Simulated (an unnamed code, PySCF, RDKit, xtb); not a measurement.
# SbBr3: a search for the lowest isomer

Only the formula SbBr3 is given. Aim: find the structure of lowest free energy at 298.15 K, then its properties.

The funnel: GFN2-xTB relaxations, single points with a density functional, relaxations at r2SCAN-D4/def2-SVP, harmonic vibrations, and a last energy at a higher level. All values are calculated.

2 further runs of the same task are left out: 2 set aside as unsound or not needed.

## (1) Drawing up candidates

A program enumerates the bonding patterns with one Lewis structure each (two rings at most, one unusual centre or charged pair), with their diastereomers. O–O, O–halogen and N–halogen bonds and N–N–N chains are not drawn. That gives 1 candidate.

```csv
label,SMILES,spin
c163,[Br][Sb]([Br])[Br],singlet
```

Candidates are built by distance geometry, with a force field where one applies, in up to four conformers (letters a to d). 16 starts with atoms placed at random are added, to find patterns that the rules miss.

## (2) First filter: tight binding

All 17 starts are relaxed the same way. One of them, c835 (atoms placed at random), in full:

The input, start.xyz:

```xyz
4
c835
Br    -0.212990     1.191530     0.130320
Br     1.169030    -0.313350    -0.595740
Br    -1.885930    -0.005740    -0.243180
Sb     0.108800    -1.232270     1.170000
```

The run is started by

```bash
$ xtb start.xyz --gfn 2 --opt
```

Standard output (excerpt; [...] marks lines left out):

```text
* xtb version 6.7.1
[...]
          :  # basis functions                  40          :
[...]
          :  # electrons                        26          :
[...]
          :  Hamiltonian                  GFN2-xTB          :
[...]
          :  net charge                          0          :
          :  unpaired electrons                  0          :
[...]
   *** convergence criteria satisfied after 20 iterations ***
[...]
   *** GEOMETRY OPTIMIZATION CONVERGED AFTER 16 ITERATIONS ***
[...]
   *** convergence criteria satisfied after 3 iterations ***
[...]
         ::                     SUMMARY                     ::
         :::::::::::::::::::::::::::::::::::::::::::::::::::::
         :: total energy             -14.629125842462 Eh    ::
         :: gradient norm              0.000032827136 Eh/a0 ::
         :: HOMO-LUMO gap              3.870157659730 eV    ::
         ::.................................................::
         :: SCC energy               -14.633579532564 Eh    ::
         :: -> isotropic ES            0.032374296274 Eh    ::
         :: -> anisotropic ES          0.008409498380 Eh    ::
         :: -> anisotropic XC         -0.018120758392 Eh    ::
         :: -> dispersion             -0.005582334957 Eh    ::
         :: repulsion energy           0.004453690102 Eh    ::
         :: add. restraining           0.000000000000 Eh    ::
         :: total charge              -0.000000000000 e     ::
         :::::::::::::::::::::::::::::::::::::::::::::::::::::
[...]
        13        2.0000           -0.4473024             -12.1717 (HOMO)
        14                         -0.3050767              -8.3016 (LUMO)
[...]
     #   Z          covCN         q      C6AA      α(0)
     1  35          0.848    -0.154   189.097    22.171
     2  35          0.848    -0.155   189.099    22.171
     3  35          0.848    -0.154   189.095    22.171
     4  51          2.518     0.463   356.383    36.071
[...]
     #   Z sym  total        # sym  WBO       # sym  WBO       # sym  WBO
 ---------------------------------------------------------------------------
     1  35      1.270 --     4      1.191
     2  35      1.270 --     4      1.191
     3  35      1.270 --     4      1.191
     4  51      3.573 --     3      1.191     1      1.191     2      1.191
 ---------------------------------------------------------------------------
[...]
molecular dipole:
                 x           y           z       tot (Debye)
 q only:        0.110      -0.606       0.973
   full:        0.261      -1.436       2.307       6.939
molecular quadrupole (traceless):
[...]
          | TOTAL ENERGY              -14.629125842462 Eh   |
          | GRADIENT NORM               0.000032827136 Eh/α |
          | HOMO-LUMO GAP               3.870157659730 eV   |
           -------------------------------------------------
[...]
```

## (3) Distinct minima at GFN2-xTB

16 of the 17 relaxations converged; 15 ended on a minimum already found. 1 distinct structure remains:

```csv
label,start,SMILES after,spin,energy (kcal/mol)
c163a,drawn and random,[Br][Sb]([Br])[Br],singlet,0.0
```

## (4) Single points on the low minima

A choice of the minima (the low ones first, few conformers of a pattern, up to a cap) and the lowest that fell apart get a single point at r2SCAN-D4/def2-SVP on the tight-binding geometry, and one at HF/STO-3G for comparison. The lowest singlets are also tried as triplets at the same geometry (label ending in t). The first, c163a:

The input, input.yaml:

```yaml
crystal:
  periodic: [false, false, false]
  atoms:
    - {symbol: Br, position_ang: [-1.329565, 1.182298, -2.179968]}
    - {symbol: Br, position_ang: [1.371417, -1.378189, -2.883166]}
    - {symbol: Br, position_ang: [0.420626, -0.560661, 0.690974]}
    - {symbol: Sb, position_ang: [1.062381, 0.699034, -1.433538]}
basis:
  gaussian:
    orbitals: def2-SVP
scf:
  lower_state_search: off
hamiltonian:
  xc: r2scan
  dispersion: d4
```

The run is started by

```bash
$ dft run input.yaml --threads 2 --pin off --max-ram 4350MiB --events-out events.jsonl --progress --plain --runs-dir runs
```

Standard output:

```text
Warning: RAYON_NUM_THREADS=2 ignored (pool sized by the plan → 2); use --threads N
Functional definition: r2SCAN
  name "r2SCAN"
  parameter k0 = 0.174
  parameter k1 = 0.065
  parameter a1 = 4.9479
  exchange = r2scan_x(k0 = k0, k1 = k1, a1 = a1)
  correlation = r2scan_c
these checks for a lower state are left out or cut short: stability, starts, cluster_reference, orbital_swaps, neighbouring_geometries, increment
1351 factors; their error is unknown
mean field evaluation 1: about -216655.3661 eV, gradient 2.0e1 eV
mean field evaluation 2: about -216649.8127 eV, gradient 4.6e1 eV
mean field evaluation 4: about -216656.7209 eV, gradient 6.6e-1 eV
mean field evaluation 8: about -216656.5615 eV, gradient 2.7e-2 eV
mean field -216656.56151722 eV, -7961.9817806658 hartree, gradient 9.1e-6 eV, S^2 0.000000; 0 other end points of the search recorded, 0 dependent functions left out
reference -216656.56152467 eV, -7961.9817809396 hartree; 64, 64 occupied and 58, 58 virtual orbitals, 1351 factors
Total energy: -216656.60572031 eV, -7961.9834050997 hartree
Checks for a lower state left out: stability, starts, cluster_reference, orbital_swaps, neighbouring_geometries, increment
```

Wall time 2.7 s (2 threads of Arm Neoverse V1, shared host).

Relative energies in kcal/mol, each column from its lowest structure that stays in one piece:

```csv
label,SMILES,spin,GFN2-xTB,HF/STO-3G,r2SCAN-D4/def2-SVP
c163a,[Br][Sb]([Br])[Br],singlet,0.0,0.0,0.0
c163at,[Br][Sb]([Br])[Br],triplet,–,–,89.4
```

## (5) Third filter: density-functional geometries

2 candidates are relaxed at r2SCAN-D4/def2-SVP (chosen among the lowest in one piece, with other spins of them). The first, c163a:

Edit input.yaml of step 4 so:

```diff
@@ -10,4 +10,2 @@
     orbitals: def2-SVP
-scf:
-  lower_state_search: off
 hamiltonian:
@@ -15 +13,5 @@
   dispersion: d4
+scf:
+  lower_state_search: "off"
+relax:
+  f_tol: 0.003
```

The run is started by

```bash
$ dft run input.yaml --threads 2 --pin off --max-ram 4350MiB --events-out events.jsonl --progress --plain --runs-dir runs
```

Standard output (excerpt; [...] marks lines left out):

```text
Warning: RAYON_NUM_THREADS=2 ignored (pool sized by the plan → 2); use --threads N
[...]
[... 2 set-up lines as earlier in the session ...]
[...]
1351 factors; their error is unknown
[...]
mean field -216656.56151721 eV, -7961.9817806656 hartree, gradient 4.8e-6 eV, S^2 0.000000; 0 other end points of the search recorded, 0 dependent functions left out
[...]
reference -216656.56152466 eV, -7961.9817809394 hartree; 64, 64 occupied and 58, 58 virtual orbitals, 1351 factors
relax step   1: F+E_penalty+E_count = -216656.60571286 eV  Δ(F+E_penalty+E_count) = +0.000e0 eV  max|allowed force component| = 5.627e-1 eV/Å  Δτ_max = 0.0000 Å  (14 SCF iters, accepted)
[...]
relax step   4: F+E_penalty+E_count = -216656.63885002 eV  Δ(F+E_penalty+E_count) = -3.970e-4 eV  max|allowed force component| = 3.781e-3 eV/Å  Δτ_max = 0.0050 Å  (20 SCF iters, accepted)
[...]
relax step   5: F+E_penalty+E_count = -216656.63885266 eV  Δ(F+E_penalty+E_count) = -2.648e-6 eV  max|allowed force component| = 2.003e-4 eV/Å  Δτ_max = 0.0007 Å  (12 SCF iters, accepted)
Total energy: -216656.63886011 eV, -7961.9846229646 hartree
Atom 0 at    -1.334659     1.223429    -2.190886 Å, force     0.000106    -0.000154     0.000066 eV/Å
Atom 1 at     1.408240    -1.376857    -2.904862 Å, force    -0.000133     0.000107     0.000125 eV/Å
Atom 2 at     0.442845    -0.546697     0.724914 Å, force    -0.000049     0.000030    -0.000200 eV/Å
Atom 3 at     1.008433     0.642608    -1.434864 Å, force     0.000076     0.000017     0.000009 eV/Å
Dipole moment:     0.349022     0.365565     0.009221 e Å
Checks for a lower state left out: stability, starts, cluster_reference, orbital_swaps, neighbouring_geometries, increment
```

Run time: 18 s. Hardware: 2 threads of Arm Neoverse V1, shared host.

Energy change by step (eV): 0.0000, -0.0036, -0.0327, -0.0331, -0.0331.

After the run. Bond lengths: Br1–Sb4 2.530 Å, Br2–Sb4 2.530 Å, Br3–Sb4 2.530 Å. Angles: Br1–Sb4–Br2 99.0°, Br1–Sb4–Br3 99.0°, Br2–Sb4–Br3 99.0°.

## (6) The relaxed candidates

```csv
label,spin,r2SCAN-D4/def2-SVP (kcal/mol),"r2SCAN-D4/def2-SVP, relaxed (kcal/mol)",time,note
c163a,singlet,0.0,0.0,18 s,
c163at,triplet,89.4,53.8,8.5 min,rearranged to [Br].[Br][Sb][Br] ‡
```

‡ marks the bonded skeleton alone, with all bonds drawn single: no Lewis structure was assigned that passes a check against the bond lengths.

c163a: Bond lengths: Br1–Sb4 2.530 Å, Br2–Sb4 2.530 Å, Br3–Sb4 2.530 Å. Angles: Br1–Sb4–Br2 99.0°, Br1–Sb4–Br3 99.0°, Br2–Sb4–Br3 99.0°.

c163at: Bond lengths: Br2–Sb4 2.546 Å, Br3–Sb4 2.608 Å. Angles: Br2–Sb4–Br3 95.5°.

## (7) Vibrations and thermal terms

Harmonic vibrations at r2SCAN-D4/def2-SVP test each finalist and give the zero-point energy and the thermal terms. The first, c163a:

The input, input.yaml:

```yaml
crystal:
  periodic: [false, false, false]
  atoms:
    - symbol: Br
      position_ang: [-1.334659, 1.223429, -2.190886]
    - symbol: Br
      position_ang: [1.408240, -1.376857, -2.904862]
    - symbol: Br
      position_ang: [0.442845, -0.546697, 0.724914]
    - symbol: Sb
      position_ang: [1.008433, 0.642608, -1.434864]
basis:
  gaussian:
    orbitals: def2-SVP
hamiltonian:
  xc: r2scan
  dispersion: d4
scf:
  lower_state_search: off
phonons: {}
```

The run is started by

```bash
$ dft run input.yaml --threads 2 --pin off --max-ram 4350MiB --events-out events.jsonl --progress --plain --runs-dir runs
```

Standard output (excerpt; [...] marks lines left out):

```text
Warning: RAYON_NUM_THREADS=2 ignored (pool sized by the plan → 2); use --threads N
[... 2 set-up lines as earlier in the session ...]
[...]
1351 factors; their error is unknown
[...]
mean field -216656.59488490 eV, -7961.9830069055 hartree, gradient 3.5e-6 eV, S^2 0.000000; 0 other end points of the search recorded, 0 dependent functions left out
[...]
reference -216656.59489234 eV, -7961.9830071789 hartree; 64, 64 occupied and 58, 58 virtual orbitals, 1351 factors
[...]
1351 factors; their error is unknown
mean field -216656.59484848 eV, -7961.9830055673 hartree, gradient 1.3e-6 eV, S^2 0.000000; 0 other end points of the search recorded, 0 dependent functions left out
[...]
reference -216656.59485592 eV, -7961.9830058407 hartree; 64, 64 occupied and 58, 58 virtual orbitals, 1351 factors
[...]
1351 factors; their error is unknown
[...]
1351 factors; their error is unknown
mean field -216656.59484632 eV, -7961.9830054878 hartree, gradient 1.9e-6 eV, S^2 0.000000; 0 other end points of the search recorded, 0 dependent functions left out
[...]
reference -216656.59485376 eV, -7961.9830057613 hartree; 64, 64 occupied and 58, 58 virtual orbitals, 1351 factors
Total energy: -216656.63886010 eV, -7961.9846229644 hartree
Atom 0 at    -1.334659     1.223429    -2.190886 Å, force     0.000099    -0.000154     0.000062 eV/Å
Atom 1 at     1.408240    -1.376857    -2.904862 Å, force    -0.000134     0.000106     0.000122 eV/Å
Atom 2 at     0.442845    -0.546697     0.724914 Å, force    -0.000048     0.000032    -0.000202 eV/Å
Atom 3 at     1.008433     0.642608    -1.434864 Å, force     0.000082     0.000015     0.000018 eV/Å
Dipole moment:     0.349022     0.365565     0.009220 e Å
Vibrations: 73.14 73.17 97.48 247.51 247.51 252.77 cm⁻¹, zero-point energy 0.061470 eV
Checks for a lower state left out: stability, starts, cluster_reference, orbital_swaps, neighbouring_geometries, increment
```

It took 49 s on 2 threads of Arm Neoverse V1, shared host.

## (8) Zero-point energy and free-energy terms

At 298.15 K and 1 atm, ideal gas, rigid rotor and harmonic oscillator:

```csv
label,SMILES,spin,point group,lowest mode (cm⁻¹),zero-point (kcal/mol),G − E (kcal/mol)
c163a,[Br][Sb]([Br])[Br],singlet,C3v,73,1.4,-20.6
c163at,[Br].[Br][Sb][Br] ‡,triplet,Cs,27,1.1,-23.3
```

‡ marks the bonded skeleton alone, with all bonds drawn single: no Lewis structure was assigned that passes a check against the bond lengths.

## (9) Last filter: a higher level

Each finalist gets a single point at CCSD(T)/def2-SVP + MP2/def2-TZVPP - MP2/def2-SVP.

c163a, CCSD(T)/def2-SVP:

The input, input.yaml:

```yaml
crystal:
  periodic: [false, false, false]
  atoms:
    - {symbol: Br, position_ang: [-1.334659, 1.223429, -2.190886]}
    - {symbol: Br, position_ang: [1.408240, -1.376857, -2.904862]}
    - {symbol: Br, position_ang: [0.442845, -0.546697, 0.724914]}
    - {symbol: Sb, position_ang: [1.008433, 0.642608, -1.434864]}
basis:
  gaussian:
    orbitals: def2-SVP
correlation:
  method: ccsd_t
  frozen_orbitals: {Sb: 4, Br: 9}
```

The run is started by

```bash
$ dft run input.yaml --threads 2 --pin off --max-ram 4350MiB --events-out events.jsonl --progress --plain --runs-dir runs
```

Standard output (excerpt; [...] marks lines left out):

```text
Warning: RAYON_NUM_THREADS=2 ignored (pool sized by the plan → 2); use --threads N
Functional definition: HF
  name "HF"
[...]
1252 factors; integrals over basis functions are off by at most 3.5e-4 eV
[...]
mean field -216485.07928828 eV, -7955.6799249871 hartree, gradient 1.1e-6 eV, S^2 0.000000; 0 other end points of the search recorded, 0 dependent functions left out
31 core orbitals not correlated: weight in the atoms' cores, before any rotation towards them, 1.000 or more for the frozen orbitals, at most 0.000 for the correlated occupied ones
reference -216485.07928828 eV, -7955.6799249871 hartree; 33, 33 occupied and 58, 58 virtual orbitals, 1252 factors
second order -21.70484339 eV of doubles, -0.00000000 eV of singles
cycle   1  -21.44417599 eV  change    2.6e-1 eV  update   9.4e-2
[...]
cycle   8  -21.92203570 eV  change   -6.8e-5 eV  update   6.7e-5
perturbative correction -0.56455790 eV, -0.0207471201 hartree
Total energy: -216507.56588188 eV, -7956.5062920600 hartree
```

Run time: 15 s. Hardware: 2 threads of Arm Neoverse V1, shared host.

## (10) c163a at MP2/def2-TZVPP

Edit input.yaml of step 9 so:

```diff
@@ -1 +1,4 @@
+basis:
+  gaussian:
+    orbitals: def2-TZVPP
 crystal:
@@ -7,7 +10,5 @@
     - {symbol: Sb, position_ang: [1.008433, 0.642608, -1.434864]}
-basis:
-  gaussian:
-    orbitals: def2-SVP
 correlation:
-  method: ccsd_t
+  method: mp2
   frozen_orbitals: {Sb: 4, Br: 9}
+total_charge: 0
```

The run is started by

```bash
$ dft run input.yaml --threads 2 --pin off --max-ram 4350MiB --events-out events.jsonl --progress --plain --runs-dir runs
```

Standard output:

```text
Warning: RAYON_NUM_THREADS=2 ignored (pool sized by the plan → 2); use --threads N
[... 2 set-up lines as earlier in the session ...]
  exchange = exact_x
  correlation = 0
1442 factors; integrals over basis functions are off by at most 7.7e-4 eV
mean field evaluation 1: about -216509.1154 eV, gradient 2.3e1 eV
mean field evaluation 2: about -216509.3101 eV, gradient 2.4e1 eV
mean field evaluation 4: about -216511.2541 eV, gradient 2.0e0 eV
mean field evaluation 8: about -216511.3084 eV, gradient 2.7e-1 eV
mean field evaluation 16: about -216511.3093 eV, gradient 2.0e-6 eV
mean field -216511.30931727 eV, -7956.6438607733 hartree, gradient 2.0e-6 eV, S^2 0.000000; 0 other end points of the search recorded, 0 dependent functions left out
31 core orbitals not correlated: weight in the atoms' cores, before any rotation towards them, 1.000 or more for the frozen orbitals, at most 0.000 for the correlated occupied ones
reference -216511.30931727 eV, -7956.6438607733 hartree; 33, 33 occupied and 130, 130 virtual orbitals, 1442 factors
second order -31.48219206 eV of doubles, -0.00000000 eV of singles
Total energy: -216542.79150933 eV, -7957.8008099919 hartree
```

It took 11 s on 2 threads of Arm Neoverse V1, shared host; peak memory 0.6 GiB.

## (11) c163at at CCSD(T)/def2-SVP

The input, input.yaml:

```yaml
crystal:
  periodic: [false, false, false]
  atoms:
    - {symbol: Br, position_ang: [-1.628307, 1.788383, -0.967179]}
    - {symbol: Br, position_ang: [2.557301, -1.526845, -2.520298]}
    - {symbol: Br, position_ang: [-0.160769, -0.579807, -0.012968]}
    - {symbol: Sb, position_ang: [0.756634, 0.260751, -2.305253]}
basis:
  gaussian: {orbitals: def2-SVP}
magnetization: {spin_polarized: true, initial_magnetization: 2}
correlation: {method: ccsd_t, frozen_orbitals: {Sb: 4, Br: 9}}
scf: {omitted_lower_state_checks: [cluster_reference]}
```

The run is started by

```bash
$ dft run input.yaml --threads 2 --pin off --max-ram 4350MiB --events-out events.jsonl --progress --plain --runs-dir runs
```

Standard output (excerpt; [...] marks lines left out):

```text
Warning: RAYON_NUM_THREADS=2 ignored (pool sized by the plan → 2); use --threads N
[... 2 set-up lines as earlier in the session ...]
[...]
1255 factors; integrals over basis functions are off by at most 4.0e-4 eV
[...]
mean field -216483.15785708 eV, -7955.6093136928 hartree, gradient 3.0e-6 eV, S^2 2.024172; 8 other end points of the search recorded, 0 dependent functions left out
31 core orbitals not correlated: weight in the atoms' cores, before any rotation towards them, 1.000 or more for the frozen orbitals, at most 0.000 for the correlated occupied ones
reference -216483.15785708 eV, -7955.6093136928 hartree; 34, 32 occupied and 57, 59 virtual orbitals, 1255 factors
second order -21.03329079 eV of doubles, -0.00000000 eV of singles
cycle   1  -20.93040715 eV  change    1.0e-1 eV  update   1.0e-1
[...]
cycle  13  -21.45683006 eV  change   -5.2e-5 eV  update   7.5e-5
perturbative correction -0.53605306 eV, -0.0196995865 hartree
Total energy: -216505.15074019 eV, -7956.4175372400 hartree
Checks for a lower state left out: cluster_reference
```

Run time: 3 min. Hardware: 2 threads of Arm Neoverse V1, shared host; peak memory 1.7 GiB.

## (12) Free energies and the winner

Energies in kcal/mol from c163a; G adds the thermal terms to the CCSD(T)/def2-SVP + MP2/def2-TZVPP - MP2/def2-SVP energy.

```csv
label,SMILES,spin,"r2SCAN-D4/def2-SVP, relaxed",HF/def2-SVP,MP2/def2-SVP,CCSD(T)/def2-SVP + MP2/def2-TZVPP - MP2/def2-SVP,G,share at equilibrium,T1
c163a,[Br][Sb]([Br])[Br],singlet,0.0,0.0,0.0,0.0,0.0,100.0 %,0.008
c163at,[Br].[Br][Sb][Br] ‡,triplet,53.8,44.3,59.8,60.6,58.0,< 0.1 %,0.013
```

‡ marks the bonded skeleton alone, with all bonds drawn single: no Lewis structure was assigned that passes a check against the bond lengths.

Lowest found: c163a, `[Br][Sb]([Br])[Br]`, a singlet of point group C3v. Bond lengths: Br1–Sb4 2.530 Å, Br2–Sb4 2.530 Å, Br3–Sb4 2.530 Å. Angles: Br1–Sb4–Br2 99.0°, Br1–Sb4–Br3 99.0°, Br2–Sb4–Br3 99.0°.

```xyz
4

Br   -1.3347    1.2234   -2.1909
Br    1.4082   -1.3769   -2.9049
Br    0.4428   -0.5467    0.7249
Sb    1.0084    0.6426   -1.4349
```

## (13) Density, orbitals and dipole (PBE0/def2-TZVPD)

The input, input.yaml:

```yaml
crystal:
  periodic: [false, false, false]
  atoms:
    - {symbol: Br, position_ang: [-1.334659, 1.223429, -2.190886]}
    - {symbol: Br, position_ang: [1.408240, -1.376857, -2.904862]}
    - {symbol: Br, position_ang: [0.442845, -0.546697, 0.724914]}
    - {symbol: Sb, position_ang: [1.008433, 0.642608, -1.434864]}
basis:
  gaussian:
    orbitals: def2-TZVPD
hamiltonian:
  xc: pbe0
output:
  forces: true
  orbitals: {seedname: orbitals}
```

The run is started by

```bash
$ dft run input.yaml --threads 2 --pin off --max-ram 4350MiB --events-out events.jsonl --progress --plain --runs-dir runs
```

Standard output (excerpt; [...] marks lines left out):

```text
Warning: RAYON_NUM_THREADS=2 ignored (pool sized by the plan → 2); use --threads N
Functional definition: PBE0
  name "PBE0"
[...]
1899 factors; their error is unknown
[...]
mean field -216656.39302113 eV, -7961.9755885488 hartree, gradient 2.2e-5 eV, S^2 0.000000; 0 other end points of the search recorded, 0 dependent functions left out
[...]
reference -216656.39306932 eV, -7961.9755903198 hartree; 64, 64 occupied and 163, 163 virtual orbitals, 1899 factors
Total energy: -216656.39306932 eV, -7961.9755903198 hartree
Atom 0 at    -1.334659     1.223429    -2.190886 Å, force     0.336366    -0.099248     0.112161 eV/Å
Atom 1 at     1.408240    -1.376857    -2.904862 Å, force    -0.071762     0.287439     0.218497 eV/Å
Atom 2 at     0.442845    -0.546697     0.724914 Å, force     0.071907     0.163895    -0.321683 eV/Å
Atom 3 at     1.008433     0.642608    -1.434864 Å, force    -0.336511    -0.352086    -0.008975 eV/Å
Dipole moment:     0.327654     0.343189     0.008654 e Å
```

It took 22 s on 2 threads of Arm Neoverse V1, shared host; peak memory 1.2 GiB.

(Part 1 of 2 ends here.)
